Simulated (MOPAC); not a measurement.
# SiNHCl2F (SMILES [NH][Si](F)(Cl)Cl) at PM6-D3

What is the vertical ionisation energy of SiNHCl2F at PM6-D3? 

Program for the calculation: MOPAC 23.2.5.

8 further runs of the same task are left out: 2 that didn't finish, 6 set aside as unsound or not needed.

## Step 1: The structure to begin with

SiNHCl2F: 6 atoms, total charge 0, spin state doublet. SMILES: `[NH][Si](F)(Cl)Cl`. The shape was relaxed beforehand at PM6-D3. This is one conformer, not always the lowest.

Bond lengths: N1–Si2 1.675 Å, Si2–F3 1.568 Å, Si2–Cl4 1.980 Å, Si2–Cl5 1.980 Å, N1–H6 0.987 Å. Angles: N1–Si2–F3 114.7°, N1–Si2–Cl4 107.0°, N1–Si2–Cl5 107.0°, F3–Si2–Cl4 105.4°, F3–Si2–Cl5 105.4°, Cl4–Si2–Cl5 117.7°, Si2–N1–H6 154.0°.

## Step 2: Vibrational wavenumbers at PM6-D3

calc.mop

```
PM6-D3 FORCE UHF THERMO(298,398,100) THREADS=1 AUX(PRECISION=6)

[NH][Si](F)(Cl)Cl
N     -0.351215 +1     0.401498 +1     1.181548 +1
Si     0.018091 +1    -0.078446 +1    -0.380471 +1
F      1.287640 +1    -0.991107 +1    -0.503574 +1
Cl    -1.490827 +1    -1.190639 +1    -1.017941 +1
Cl     0.449064 +1     1.560928 +1    -1.403438 +1
H     -0.204166 +1     0.438245 +1     2.156972 +1
```

Command:

```
mopac calc.mop
```

calc.out:

```text
MOPAC v23.2.5
PM6-D3 CALCULATION RESULTS
[...]
           Empirical Formula: H N Si F Cl2  =     6 atoms
      MOLECULAR POINT GROUP   :   Cs
[...]
 DIPOLE           X         Y         Z       TOTAL
 POINT-CHG.    -1.669    -0.714    -0.005     1.815
 HYBRID        -0.123     0.830    -0.001     0.839
 SUM           -1.792     0.116    -0.006     1.796
          GRADIENT NORM =   0.05853
[...]
          ZERO POINT ENERGY      10.943 KCAL/MOL
[...]
 FREQUENCY           136.42         N 1 -- Si2         +31.8% (167.2%)     29.0%
[...]
 FREQUENCY           199.45         N 1 -- Si2         +54.4% ( 99.3%)      0.0%
[...]
 FREQUENCY           624.13         Si2 -- Cl4         +30.1% ( 85.7%)     86.4%
[...]
 FREQUENCY           736.96         Si2 -- F 3         +57.8% ( 98.3%)     97.7%
[...]
 FREQUENCY           991.88         N 1 -- Si2         +53.2% (102.3%)     99.5%
[...]
 FREQUENCY          2818.63         N 1 -- H 6         +99.1% (100.0%)     99.9%
[...]
   TEMP. (K)   PARTITION FUNCTION   H.O.F.    ENTHALPY  HEAT CAPACITY ENTROPY
                                   KCAL/MOL   CAL/MOLE    CAL/K/MOL  CAL/K/MOL
 298.00  VIB.     0.1462D+02                  2332.5761    15.1557    13.1584
         ROT.     0.2651D+06                   888.2803     2.9808    27.7965
         INT.     0.3876D+07                  3220.8564    18.1365    40.9548
         TRA.     0.1483D+28                  1480.4672     4.9680    40.5659
         TOT.                     -144.026    4701.3236    23.1045    81.5208
 298.00  VIB.     0.1462D+02                  2332.5761    15.1557    13.1584
         ROT.     0.2651D+06                   888.2803     2.9808    27.7965
[...]
           FORCE CONSTANT IN CARTESIAN COORDINATES (Millidynes/A)
    ATOM   CHEMICAL       X               Y               Z
   NUMBER   SYMBOL  FORCE CONSTANT  FORCE CONSTANT  FORCE CONSTANT
      1       N        8.231096        1.171902        0.652169
      2      Si        7.105878        4.450666        4.510780
      3       F        0.935851        3.280571        0.475147
      4      Cl        0.476243        0.848394        2.240955
      5      Cl        0.474385        0.848519        2.242689
      6       H        3.676554        0.842876        0.116168
[...]
 * JOB ENDED NORMALLY *
[...]
```

Wall time 1.4 s (1 thread of AMD EPYC 9R14 (Zen 4), shared host).

## Step 3: The singlet cation: the energy at PM6-D3

input.mop

```
DISP CHARGE=1 1SCF PM6-D3 THREADS=1 AUX(PRECISION=6)
energy of Cl2FHNSi

N     -0.351215 +1     0.401498 +1     1.181548 +1
Si     0.018091 +1    -0.078446 +1    -0.380471 +1
F      1.287640 +1    -0.991107 +1    -0.503574 +1
Cl    -1.490827 +1    -1.190639 +1    -1.017941 +1
Cl     0.449064 +1     1.560928 +1    -1.403438 +1
H     -0.204166 +1     0.438245 +1     2.156972 +1
```

Command:

```
mopac input.mop
```

input.out:

```text
MOPAC v23.2.5
PM6-D3 CALCULATION RESULTS
[...]
           Empirical Formula: H N Si F Cl2  =     6 atoms
      MOLECULAR POINT GROUP   :   Cs
[...]
     SCF FIELD WAS ACHIEVED
[...]
                              SUM =        123.62674 KCAL/MOL = FINAL HEAT OF FORMATION
          TOTAL ENERGY            =      -1238.37074 EV
          ELECTRONIC ENERGY       =      -3110.09852 EV
          CORE-CORE REPULSION     =       1871.72777 EV
          COSMO AREA              =        125.13 SQUARE ANGSTROMS
          COSMO VOLUME            =        115.20 CUBIC ANGSTROMS
          IONIZATION POTENTIAL    =         16.682086 EV
          HOMO LUMO ENERGIES (EV) =        -16.682-10.718
          NO. OF FILLED LEVELS    =         15
          MOLECULAR WEIGHT        =        133.0045         POINT GROUP:  Cs
[...]
                             CARTESIAN COORDINATES
   1    N       -0.351215000     0.401498000     1.181548000
   2   Si        0.018091000    -0.078446000    -0.380471000
   3    F        1.287640000    -0.991107000    -0.503574000
   4   Cl       -1.490827000    -1.190639000    -1.017941000
   5   Cl        0.449064000     1.560928000    -1.403438000
   6    H       -0.204166000     0.438245000     2.156972000
           Empirical Formula: H N Si F Cl2  =     6 atoms
      MOLECULAR POINT GROUP   :   Cs
[...]
              NET ATOMIC CHARGES AND DIPOLE CONTRIBUTIONS
  ATOM NO.   TYPE          CHARGE      No. of ELECS.   s-Pop       p-Pop       d-Pop
    1          N           0.009053        4.9909     1.60785     3.38310
    2         Si           0.629692        3.3703     0.87026     1.17201     1.32804
    3          F          -0.264123        7.2641     1.93072     5.33340
    4         Cl           0.168528        6.8315     1.99248     4.83574     0.00325
    5         Cl           0.169346        6.8307     1.99248     4.83492     0.00326
    6          H           0.287504        0.7125     0.71250
 DIPOLE           X         Y         Z       TOTAL
 POINT-CHG.    -2.100     2.015     3.708     4.714
 HYBRID         0.674    -0.418     0.397     0.887
 SUM           -1.426     1.597     4.105     4.629
[...]
 * JOB ENDED NORMALLY *
[...]
```

Run time: 0.04 s. Hardware: 1 thread of AMD EPYC 9R14 (Zen 4), shared host.

## Step 4: What came out

Level: PM6-D3.

```
                                          quantity            value
                  run 2, PM6-D3: heat of formation  -144.0 kcal/mol
         run 2, PM6-D3: lowest harmonic wavenumber         136 cm⁻¹
        run 2, PM6-D3: highest harmonic wavenumber        2819 cm⁻¹
                  run 2, PM6-D3: zero-point energy      45.8 kJ/mol
                      singlet cation: total energy     -45.50929 Eh
                       singlet cation: HOMO energy        -16.68 eV
                       singlet cation: LUMO energy        -10.72 eV
                     singlet cation: HOMO–LUMO gap          5.96 eV
                 singlet cation: dispersion energy     -6.21 kJ/mol
                 singlet cation: heat of formation   123.6 kcal/mol
vertical ionisation energy (to the singlet cation)        11.607 eV
```

What this shows: Removing an electron at fixed nuclei costs 11.61 eV (268 kcal/mol). Only the singlet of the ionised species was computed; a triplet could lie lower. All 12 modes (run 2, PM6-D3) are real, so the shape is a minimum at this level.
